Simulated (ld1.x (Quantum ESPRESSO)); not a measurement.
# Cl: generating and testing an RRKJ potential

Do these settings give a usable potential? It is generated, then checked for transferability, scattering, ghosts and hardness.

The numbers are computed with ld1.x (Quantum ESPRESSO) 7.5 (PBEsol, scalar-relativistic, spin-unpolarised reference atom).

## 1. Starting point

The settings as typed:

- element: chlorine (Cl, Z = 17)
- type: norm-conserving RRKJ (Kleinman–Bylander form)
- frozen core: [Ne]
- valence charge: 7
- reference configuration: 3s2 3p5
- partial waves: 3p (bound): rc 0.92 bohr; 3d channel at -0.15 Ry: rc 1.15 bohr; 3s (bound): rc 1.10 bohr
- local potential: the s channel
- core correction: Bessel-smoothed model core inside 0.60 bohr

The outer shells as boxes (Hund's rule for the drawing; the calculation is spin-unpolarised):

```
[Ne] core
3s [↑↓]
3p [↑↓][↑↓][↑ ]
```

The nodes and maxima of the atom's own shells, from an earlier all-electron run, set the scale for the radii.

All-electron outer shells of the reference configuration (PBEsol, scalar-relativistic, ld1.x):

| shell | level (eV) | outermost node (bohr) | outermost maximum (bohr) |
| --- | --- | --- | --- |
| 2s | -252.19 | 0.12 | 0.36 |
| 2p | -191.42 | – | 0.30 |
| 3s | -20.62 | 0.56 | 1.27 |
| 3p | -8.56 | 0.53 | 1.43 |

## 2. Generation

Contents of Cl.in:

```
 &input
   title='Cl', zed=17., rel=1, dft='PBESOL', iswitch=3,
   config='[Ne] 3s2 3p5 3d-2',
   nld=3, rlderiv=1.25, eminld=-4.0, emaxld=5.0, deld=0.02
 /
 &inputp
   pseudotype=2, tm=.false., lloc=0,
   nlcc=.true., new_core_ps=.true., rcore=0.60,
   file_pseudopw='Cl.UPF', file_wfcaegen='ae.wfc', file_wfcncgen='nc.wfc', file_beta='beta', file_chi='chi'
 /
3
3P  2  1   5.00   0.00  0.92  0.92  0.0
3D  3  2  -2.00  -0.15  1.15  1.15  0.0
3S  1  0   2.00   0.00  1.10  1.10  0.0
 &test
   configts(1)='3s2 3p5'
 /
```

Started as:

```bash
$ ld1.x < Cl.in > Cl.out
```

The output, Cl.out (without the banner and most projector matrices):

```text
     Program LD1 v.7.5
     --------------------------- All-electron run ----------------------------

     Cl
     scalar relativistic calculation

     atomic number is 17.00
     dft =PBESOL   lsd =0 sic =0 latt =0  beta=0.20 tr2=1.0E-14
     Exchange-correlation= PBESOL
                           (   1   4  10   8   0   0   0)
     mesh =1157 r(mesh) = 101.16842 a.u. xmin = -7.00 dx = 0.01250
     1 Ry =  13.60569312 eV, c = 137.03599908

     n l     nl                  e(Ry)          e(Ha)          e(eV)
     1 0     1S 1( 2.00)      -201.8877      -100.9439     -2746.8221
     2 0     2S 1( 2.00)       -18.5357        -9.2678      -252.1910
     2 1     2P 1( 6.00)       -14.0691        -7.0346      -191.4200
     3 0     3S 1( 2.00)        -1.5154        -0.7577       -20.6182
     3 1     3P 1( 5.00)        -0.6293        -0.3146        -8.5614

     final scf error:  6.6E-15 reached in  21 iterations

     Etot =    -921.482478 Ry,    -460.741239 Ha,  -12537.407812 eV

     Ekin =     925.459962 Ry,     462.729981 Ha,   12591.524236 eV
     Encl =   -2198.997510 Ry,   -1099.498755 Ha,  -29918.885304 eV
     Eh   =     406.773187 Ry,     203.386593 Ha,    5534.431147 eV
     Exc  =     -54.718116 Ry,     -27.359058 Ha,    -744.477891 eV

     normalization and overlap integrals

     s(1S/1S) =  1.000000  <r> =   0.0911  <r2> =    0.0112  r(max) =   0.0596
     s(2S/2S) =  1.000000  <r> =   0.4448  <r2> =    0.2351  r(max) =   0.3603
     s(2P/2P) =  1.000000  <r> =   0.4073  <r2> =    0.2067  r(max) =   0.3025
     s(3S/3S) =  1.000000  <r> =   1.5369  <r2> =    2.7512  r(max) =   1.2735
     s(3P/3P) =  1.000000  <r> =   1.8431  <r2> =    4.0978  r(max) =   1.4252

     ------------------------ End of All-electron run ------------------------

     --------------------- Generating NC pseudopotential ---------------------

      Generating local pot.: lloc=0, matching radius rcloc =   1.1000

      Computing core charge for nlcc:

       r > 0.60 : true rho core
      Core charge pseudized with two Bessel functions
      Integrated core pseudo-charge :   7.63

      Wfc   3P  rcut= 0.920  Estimated cut-off energy=      197.40 Ry
      This function has    0 nodes for 0 < r <    0.920

      Wfc   3D  rcut= 1.152  Estimated cut-off energy=      169.46 Ry
      This function has    0 nodes for 0 < r <    1.152

     ------------------- End of pseudopotential generation -------------------

     [... the all-electron block is printed once more ...]


     Computing logarithmic derivative in   1.24989
     Computing logarithmic derivative in   1.24989
     Computing the partial wave expansion
       no projector for channel:   0
     R is outside the sphere for l=    1 j= 0.00
     R is outside the sphere for l=    2 j= 0.00

     ---------------------- Testing the pseudopotential ----------------------

     Cl
     scalar relativistic calculation

     atomic number is 17.00   valence charge is  7.00
     dft =PBESOL   lsd =0 sic =0 latt =0  beta=0.20 tr2=1.0E-14
     mesh =1157 r(mesh) = 101.16842 xmin = -7.00 dx = 0.01250

     n l     nl             e AE (Ry)        e PS (Ry)    De AE-PS (Ry)
     1 0     3S   1( 2.00)       -1.51541       -1.51542        0.00001
     2 1     3P   1( 5.00)       -0.62925       -0.62924       -0.00001

     eps = 7.5E-15  iter = 23

     Etot =    -921.482478 Ry,    -460.741239 Ha,  -12537.407812 eV
     Etotps =   -53.548412 Ry,     -26.774206 Ha,    -728.563262 eV

     Ekin =      12.475485 Ry,       6.237743 Ha,     169.737627 eV
     Encl =     -58.123319 Ry,     -29.061660 Ha,    -790.808042 eV
     Ehrt =      25.307988 Ry,      12.653994 Ha,     344.332722 eV
     Ecxc =     -29.915436 Ry,     -14.957718 Ha,    -407.020244 eV
     (Ecc =     -23.590966 Ry,     -11.795483 Ha,    -320.971449 eV)
     Epseu=      -3.293131 Ry,      -1.646565 Ha,     -44.805324 eV

     ---------------------- End of pseudopotential test ----------------------
```

It took 0.75 s on 1 thread of Neoverse-V2, shared host. This counts the later configuration tests of the new file too.

All-electron and pseudo partial waves u(r) = r·R(r), from the program's wave files:

```csv
r (bohr),3p AE,3p PS,3s AE,3s PS
0.057,-0.0896,0.0141,0.2273,0.0288
0.115,-0.2272,0.0539,0.0254,0.0584
0.172,-0.3220,0.1090,-0.2110,0.0880
0.230,-0.3601,0.1689,-0.3723,0.1189
0.288,-0.3459,0.2205,-0.4352,0.1511
0.345,-0.2938,0.2553,-0.4163,0.1843
0.402,-0.2163,0.2725,-0.3400,0.2195
0.460,-0.1221,0.2759,-0.2252,0.2579
0.518,-0.0206,0.2740,-0.0905,0.2999
0.575,0.0802,0.2772,0.0484,0.3452
0.632,0.1781,0.2936,0.1849,0.3952
0.690,0.2719,0.3280,0.3153,0.4514
0.747,0.3567,0.3781,0.4315,0.5114
0.805,0.4346,0.4398,0.5358,0.5761
0.862,0.5026,0.5031,0.6239,0.6407
0.920,0.5631,0.5631,0.6990,0.7040
0.977,0.6140,0.6140,0.7588,0.7597
1.035,0.6574,0.6574,0.8063,0.8064
1.092,0.6924,0.6924,0.8410,0.8410
1.150,0.7208,0.7208,0.8652,0.8652
1.208,0.7425,0.7425,0.8796,0.8796
1.265,0.7578,0.7578,0.8853,0.8853
1.322,0.7681,0.7681,0.8840,0.8840
1.380,0.7737,0.7737,0.8763,0.8763
1.438,0.7751,0.7751,0.8634,0.8634
1.495,0.7729,0.7729,0.8465,0.8465
```

## 3. Configuration tests

Contents of Cl.test.in:

```
 &input
   title='Cl', zed=17., rel=1, dft='PBESOL', iswitch=2,
   config='[Ne] 3s2 3p5 3d-2'
 /
 &test
   file_pseudo='Cl.UPF', nconf=8,
   configts(1)='3s2 3p5',
   configts(2)='3s2 3p4',
   configts(3)='3s2 3p3',
   configts(4)='3s2 3p2',
   configts(5)='3s2 3p4.5',
   configts(6)='3s2 3p5.3',
   configts(7)='3s2 3p1',
   configts(8)='3s1 3p6'
 /
```

Started as:

```bash
$ ld1.x < Cl.test.in > Cl.test.out
```

Cl.test.out, the pseudopotential blocks:

```text
     ---------------------- Testing the pseudopotential ----------------------

     Cl
     scalar relativistic calculation

     atomic number is 17.00   valence charge is  7.00
     dft =PBESOL   lsd =0 sic =0 latt =0  beta=0.20 tr2=1.0E-14
     mesh =1157 r(mesh) = 101.16842 xmin = -7.00 dx = 0.01250

     n l     nl             e AE (Ry)        e PS (Ry)    De AE-PS (Ry)
     1 0     3S   1( 2.00)       -1.51541       -1.51542        0.00001
     2 1     3P   1( 5.00)       -0.62925       -0.62924       -0.00001

     eps = 1.9E-15  iter =  9

     Etot =    -921.482478 Ry,    -460.741239 Ha,  -12537.407812 eV
     Etotps =   -53.548411 Ry,     -26.774205 Ha,    -728.563244 eV

     Ekin =      12.475487 Ry,       6.237743 Ha,     169.737641 eV
     Encl =     -58.123319 Ry,     -29.061659 Ha,    -790.808036 eV
     Ehrt =      25.307988 Ry,      12.653994 Ha,     344.332718 eV
     Ecxc =     -29.915436 Ry,     -14.957718 Ha,    -407.020243 eV
     (Ecc =     -23.590966 Ry,     -11.795483 Ha,    -320.971449 eV)
     Epseu=      -3.293131 Ry,      -1.646565 Ha,     -44.805324 eV

     ---------------------- End of pseudopotential test ----------------------

     ---------------------- Testing the pseudopotential ----------------------

     Cl
     scalar relativistic calculation

     atomic number is 17.00   valence charge is  7.00
     dft =PBESOL   lsd =0 sic =0 latt =0  beta=0.20 tr2=1.0E-14
     mesh =1157 r(mesh) = 101.16842 xmin = -7.00 dx = 0.01250

     n l     nl             e AE (Ry)        e PS (Ry)    De AE-PS (Ry)
     1 0     3S   1( 2.00)       -2.35258       -2.35132       -0.00125
     2 1     3P   1( 4.00)       -1.42444       -1.42350       -0.00093

     eps = 2.7E-15  iter = 11

     Etot =    -920.465589 Ry,    -460.232794 Ha,  -12523.572332 eV
     Etotps =   -52.531830 Ry,     -26.265915 Ha,    -714.731959 eV
     dEtot_ae =       1.016889 Ry
     dEtot_ps =       1.016581 Ry,   Delta E=       0.000308 Ry

     Ekin =      11.675792 Ry,       5.837896 Ha,     158.857237 eV
     Encl =     -51.749177 Ry,     -25.874588 Ha,    -704.083421 eV
     Ehrt =      19.857059 Ry,       9.928530 Ha,     270.169054 eV
     Ecxc =     -29.203915 Ry,     -14.601957 Ha,    -397.339503 eV
     (Ecc =     -23.590966 Ry,     -11.795483 Ha,    -320.971449 eV)
     Epseu=      -3.111589 Ry,      -1.555795 Ha,     -42.335325 eV

     ---------------------- End of pseudopotential test ----------------------

     ---------------------- Testing the pseudopotential ----------------------

     Cl
     scalar relativistic calculation

     atomic number is 17.00   valence charge is  7.00
     dft =PBESOL   lsd =0 sic =0 latt =0  beta=0.20 tr2=1.0E-14
     mesh =1157 r(mesh) = 101.16842 xmin = -7.00 dx = 0.01250

     n l     nl             e AE (Ry)        e PS (Ry)    De AE-PS (Ry)
     1 0     3S   1( 2.00)       -3.29449       -3.29078       -0.00371
     2 1     3P   1( 3.00)       -2.32496       -2.32217       -0.00279

     eps = 6.5E-16  iter = 12

     Etot =    -918.598883 Ry,    -459.299442 Ha,  -12498.174506 eV
     Etotps =   -50.666770 Ry,     -25.333385 Ha,    -689.356522 eV
     dEtot_ae =       2.883595 Ry
     dEtot_ps =       2.881641 Ry,   Delta E=       0.001954 Ry

     Ekin =      10.361696 Ry,       5.180848 Ha,     140.978051 eV
     Encl =     -44.492635 Ry,     -22.246317 Ha,    -605.353132 eV
     Ehrt =      14.600655 Ry,       7.300327 Ha,     198.652026 eV
     Ecxc =     -28.377033 Ry,     -14.188516 Ha,    -386.089196 eV
     (Ecc =     -23.590966 Ry,     -11.795483 Ha,    -320.971449 eV)
     Epseu=      -2.759453 Ry,      -1.379726 Ha,     -37.544270 eV

     ---------------------- End of pseudopotential test ----------------------

     ---------------------- Testing the pseudopotential ----------------------

     Cl
     scalar relativistic calculation

     atomic number is 17.00   valence charge is  7.00
     dft =PBESOL   lsd =0 sic =0 latt =0  beta=0.20 tr2=1.0E-14
     mesh =1157 r(mesh) = 101.16842 xmin = -7.00 dx = 0.01250

     n l     nl             e AE (Ry)        e PS (Ry)    De AE-PS (Ry)
     1 0     3S   1( 2.00)       -4.32060       -4.31349       -0.00711  !
     2 1     3P   1( 2.00)       -3.31202       -3.30688       -0.00514  !

     eps = 1.6E-15  iter =  9

     Etot =    -915.787193 Ry,    -457.893597 Ha,  -12459.919519 eV
     Etotps =   -47.858845 Ry,     -23.929422 Ha,    -651.152757 eV
     dEtot_ae =       5.695284 Ry
     dEtot_ps =       5.689566 Ry,   Delta E=       0.005719 Ry

     Ekin =       8.497217 Ry,       4.248608 Ha,     115.610526 eV
     Encl =     -36.555684 Ry,     -18.277842 Ha,    -497.365415 eV
     Ehrt =       9.847842 Ry,       4.923921 Ha,     133.986719 eV
     Ecxc =     -27.465762 Ry,     -13.732881 Ha,    -373.690728 eV
     (Ecc =     -23.590966 Ry,     -11.795483 Ha,    -320.971449 eV)
     Epseu=      -2.182458 Ry,      -1.091229 Ha,     -29.693859 eV

     ---------------------- End of pseudopotential test ----------------------

     ---------------------- Testing the pseudopotential ----------------------

     Cl
     scalar relativistic calculation

     atomic number is 17.00   valence charge is  7.00
     dft =PBESOL   lsd =0 sic =0 latt =0  beta=0.20 tr2=1.0E-14
     mesh =1157 r(mesh) = 101.16842 xmin = -7.00 dx = 0.01250

     n l     nl             e AE (Ry)        e PS (Ry)    De AE-PS (Ry)
     1 0     3S   1( 2.00)       -1.91910       -1.91862       -0.00048
     2 1     3P   1( 4.50)       -1.01205       -1.01169       -0.00036

     eps = 2.2E-16  iter = 11

     Etot =    -921.073510 Ry,    -460.536755 Ha,  -12531.843527 eV
     Etotps =   -53.139492 Ry,     -26.569746 Ha,    -722.999615 eV
     dEtot_ae =       0.408967 Ry
     dEtot_ps =       0.408919 Ry,   Delta E=       0.000048 Ry

     Ekin =      12.138287 Ry,       6.069144 Ha,     165.149814 eV
     Encl =     -55.063231 Ry,     -27.531615 Ha,    -749.173423 eV
     Ehrt =      22.583037 Ry,      11.291518 Ha,     307.257870 eV
     Ecxc =     -29.576666 Ry,     -14.788333 Ha,    -402.411046 eV
     (Ecc =     -23.590966 Ry,     -11.795483 Ha,    -320.971449 eV)
     Epseu=      -3.220919 Ry,      -1.610459 Ha,     -43.822829 eV

     ---------------------- End of pseudopotential test ----------------------

     ---------------------- Testing the pseudopotential ----------------------

     Cl
     scalar relativistic calculation

     atomic number is 17.00   valence charge is  7.00
     dft =PBESOL   lsd =0 sic =0 latt =0  beta=0.20 tr2=1.0E-14
     mesh =1157 r(mesh) = 101.16842 xmin = -7.00 dx = 0.01250

     n l     nl             e AE (Ry)        e PS (Ry)    De AE-PS (Ry)
     1 0     3S   1( 2.00)       -1.28992       -1.29009        0.00018
     2 1     3P   1( 5.30)       -0.41595       -0.41605        0.00010

     eps = 1.2E-16  iter = 11

     Etot =    -921.638910 Ry,    -460.819455 Ha,  -12539.536175 eV
     Etotps =   -53.704873 Ry,     -26.852437 Ha,    -730.692026 eV
     dEtot_ae =      -0.156432 Ry
     dEtot_ps =      -0.156463 Ry,   Delta E=       0.000031 Ry

     Ekin =      12.618636 Ry,       6.309318 Ha,     171.685294 eV
     Encl =     -59.816788 Ry,     -29.908394 Ha,    -813.848867 eV
     Ehrt =      26.913114 Ry,      13.456557 Ha,     366.171564 eV
     Ecxc =     -30.099229 Ry,     -15.049615 Ha,    -409.520875 eV
     (Ecc =     -23.590966 Ry,     -11.795483 Ha,    -320.971449 eV)
     Epseu=      -3.320606 Ry,      -1.660303 Ha,     -45.179142 eV

     ---------------------- End of pseudopotential test ----------------------

     ---------------------- Testing the pseudopotential ----------------------

     Cl
     scalar relativistic calculation

     atomic number is 17.00   valence charge is  7.00
     dft =PBESOL   lsd =0 sic =0 latt =0  beta=0.20 tr2=1.0E-14
     mesh =1157 r(mesh) = 101.16842 xmin = -7.00 dx = 0.01250

     n l     nl             e AE (Ry)        e PS (Ry)    De AE-PS (Ry)
     1 0     3S   1( 2.00)       -5.41617       -5.40591       -0.01026  !
     2 1     3P   1( 1.00)       -4.37186       -4.36542       -0.00644  !

     eps = 4.5E-15  iter =  7

     Etot =    -911.951001 Ry,    -455.975501 Ha,  -12407.725466 eV
     Etotps =   -44.028387 Ry,     -22.014193 Ha,    -599.036717 eV
     dEtot_ae =       9.531477 Ry
     dEtot_ps =       9.520024 Ry,   Delta E=       0.011453 Ry

     Ekin =       6.025191 Ry,       3.012595 Ha,      81.976898 eV
     Encl =     -28.085892 Ry,     -14.042946 Ha,    -382.128030 eV
     Ehrt =       5.827360 Ry,       2.913680 Ha,      79.285265 eV
     Ecxc =     -26.492086 Ry,     -13.246043 Ha,    -360.443196 eV
     (Ecc =     -23.590966 Ry,     -11.795483 Ha,    -320.971449 eV)
     Epseu=      -1.302959 Ry,      -0.651479 Ha,     -17.727654 eV

     ---------------------- End of pseudopotential test ----------------------

     ---------------------- Testing the pseudopotential ----------------------

     Cl
     scalar relativistic calculation

     atomic number is 17.00   valence charge is  7.00
     dft =PBESOL   lsd =0 sic =0 latt =0  beta=0.20 tr2=1.0E-14
     mesh =1157 r(mesh) = 101.16842 xmin = -7.00 dx = 0.01250

     n l     nl             e AE (Ry)        e PS (Ry)    De AE-PS (Ry)
     1 0     3S   1( 1.00)       -1.56365       -1.56326       -0.00039
     2 1     3P   1( 6.00)       -0.66919       -0.66895       -0.00024

     eps = 7.3E-15  iter =  9

     Etot =    -920.592127 Ry,    -460.296064 Ha,  -12525.293977 eV
     Etotps =   -52.658114 Ry,     -26.329057 Ha,    -716.450139 eV
     dEtot_ae =       0.890351 Ry
     dEtot_ps =       0.890297 Ry,   Delta E=       0.000054 Ry

     Ekin =      13.874212 Ry,       6.937106 Ha,     188.768272 eV
     Encl =     -57.562862 Ry,     -28.781431 Ha,    -783.182629 eV
     Ehrt =      24.998644 Ry,      12.499322 Ha,     340.123880 eV
     Ecxc =     -29.870415 Ry,     -14.935207 Ha,    -406.407693 eV
     (Ecc =     -23.590966 Ry,     -11.795483 Ha,    -320.971449 eV)
     Epseu=      -4.097694 Ry,      -2.048847 Ha,     -55.751969 eV

     ---------------------- End of pseudopotential test ----------------------
```

Energies count from the reference configuration 3s2 3p5; the error is all-electron less pseudo.

| valence configuration | charge | ΔE all-electron (eV) | error AE − PS (meV) |
| --- | --- | --- | --- |
| 3s2 3p4 | +1 | 13.835 | +4.2 |
| 3s2 3p3 | +2 | 39.233 | +27 |
| 3s2 3p2 | +3 | 77.488 | +78 |
| 3s2 3p4.5 | +0.5 | 5.564 | +0.7 |
| 3s2 3p5.3 | -0.3 | -2.128 | +0.4 |
| 3s2 3p1 | +4 | 129.682 | +156 |
| 3s1 3p6 | 0 | 12.114 | +0.7 |

## 4. Logarithmic derivatives

Taken from the files of the generation run. The phase is arctan(r·u′/u) with u = r·R, unwrapped, with energies in Ry. A pole is an energy at which the radial function vanishes at the test radius. The pseudo phase is shifted by a multiple of π to meet the all-electron one at the reference energy. Levels narrower than the energy grid can be missing from the poles. The last column is the largest difference on the grid between −1 and +1 Ry.

```tsv
channel	radius (bohr)	reference (Ry)	poles AE	poles PS	window around the reference with phases within 0.05 rad (Ry)	largest difference near zero (rad)
s	1.25	-1.52	none	none	the whole range	0.017
p	1.25	-0.63	none	none	below 3.4	0.018
d	1.25	-0.15	none	none	the whole range	0.001
```

Phases (rad) along the scan:

```csv
E (Ry),p AE,p PS,d AE,d PS
-4.00,1.071,1.061,1.184,1.185
-3.52,1.029,1.020,1.163,1.163
-3.04,0.977,0.970,1.137,1.138
-2.56,0.914,0.907,1.108,1.108
-2.08,0.833,0.828,1.072,1.073
-1.60,0.729,0.726,1.028,1.029
-1.12,0.592,0.591,0.974,0.974
-0.64,0.413,0.413,0.905,0.905
-0.16,0.185,0.183,0.813,0.813
0.32,-0.083,-0.090,0.691,0.691
0.80,-0.359,-0.376,0.522,0.523
1.28,-0.607,-0.634,0.291,0.295
1.76,-0.807,-0.842,-0.005,0.005
2.24,-0.961,-1.002,-0.333,-0.316
2.72,-1.078,-1.123,-0.632,-0.609
3.20,-1.169,-1.218,-0.866,-0.841
3.68,-1.240,-1.292,-1.037,-1.012
4.16,-1.297,-1.352,-1.163,-1.138
4.64,-1.343,-1.403,-1.256,-1.231
```

## 5. Cutoff and ghost test in a Bessel basis

A separate test, outside the generator: the pseudo-atom's Hamiltonian at the reference potential is diagonalised in spherical Bessel functions j_l(qr) that vanish at 20 bohr, with q² up to the cutoff.

All-electron valence levels (Ry): 3p -0.6292, 3s -1.5154. The lowest levels of each channel (Ry) by cutoff; the last column sums, over occupied levels, occupation times the distance from the level at 400 Ry. A positive value at high cutoff is not a bound level.

```csv
cutoff (Ry),p #1,d #1,s #1,f #1,Σ f·Δε (mRy)
8,-0.4788,0.0753,-1.3248,0.1192,1133.8
18,-0.4972,0.0752,-1.4779,0.1192,735.7
30,-0.5053,0.0751,-1.4974,0.1192,655.7
50,-0.5089,0.0751,-1.5075,0.1192,618.0
80,-0.5521,0.0750,-1.5138,0.1192,389.4
120,-0.6168,0.0750,-1.5148,0.1192,63.9
160,-0.6287,0.0750,-1.5152,0.1192,3.1
180,-0.6288,0.0750,-1.5153,0.1192,2.7
230,-0.6292,0.0750,-1.5154,0.1192,0.7
300,-0.6292,0.0750,-1.5154,0.1192,0.2
400,-0.6293,0.0750,-1.5154,0.1192,0.0
```

The sum stays within 10 mRy from 160 Ry and within 1 mRy from 230 Ry. The sum leaves out empty levels, which can need more. Ghost test: no level below the all-electron spectrum of its channel (p, d, s, f tested).

## 6. Results

| quantity | value |
| --- | --- |
| cutoffs for 10 and 1 mRy, occupied levels | 160 Ry and 230 Ry |
| bound ghosts | none found |
| largest test error (AE − PS) | +156 meV, for 3s2 3p1 |
| largest phase difference near zero energy, channels read | 0.018 rad |

What this shows: By total energies transferability is fair for so large an energy: the largest error is 156 meV on 129.7 eV, for 3s2 3p1. That test lies far up in energy; among those under 40 eV, nearer to bonding, the largest error is 27 meV. The potential is very hard: the looser tolerance needs 160 Ry. The slowest occupied level is 3p: taken alone it needs 160 Ry to come within 1 mRy, against 110 Ry for 3s. The Bessel-basis test finds no level below the valence levels. Near zero energy the phases of the channels with partial waves agree within 0.018 rad. These are tests on the free atom; a crystal test is still owed.
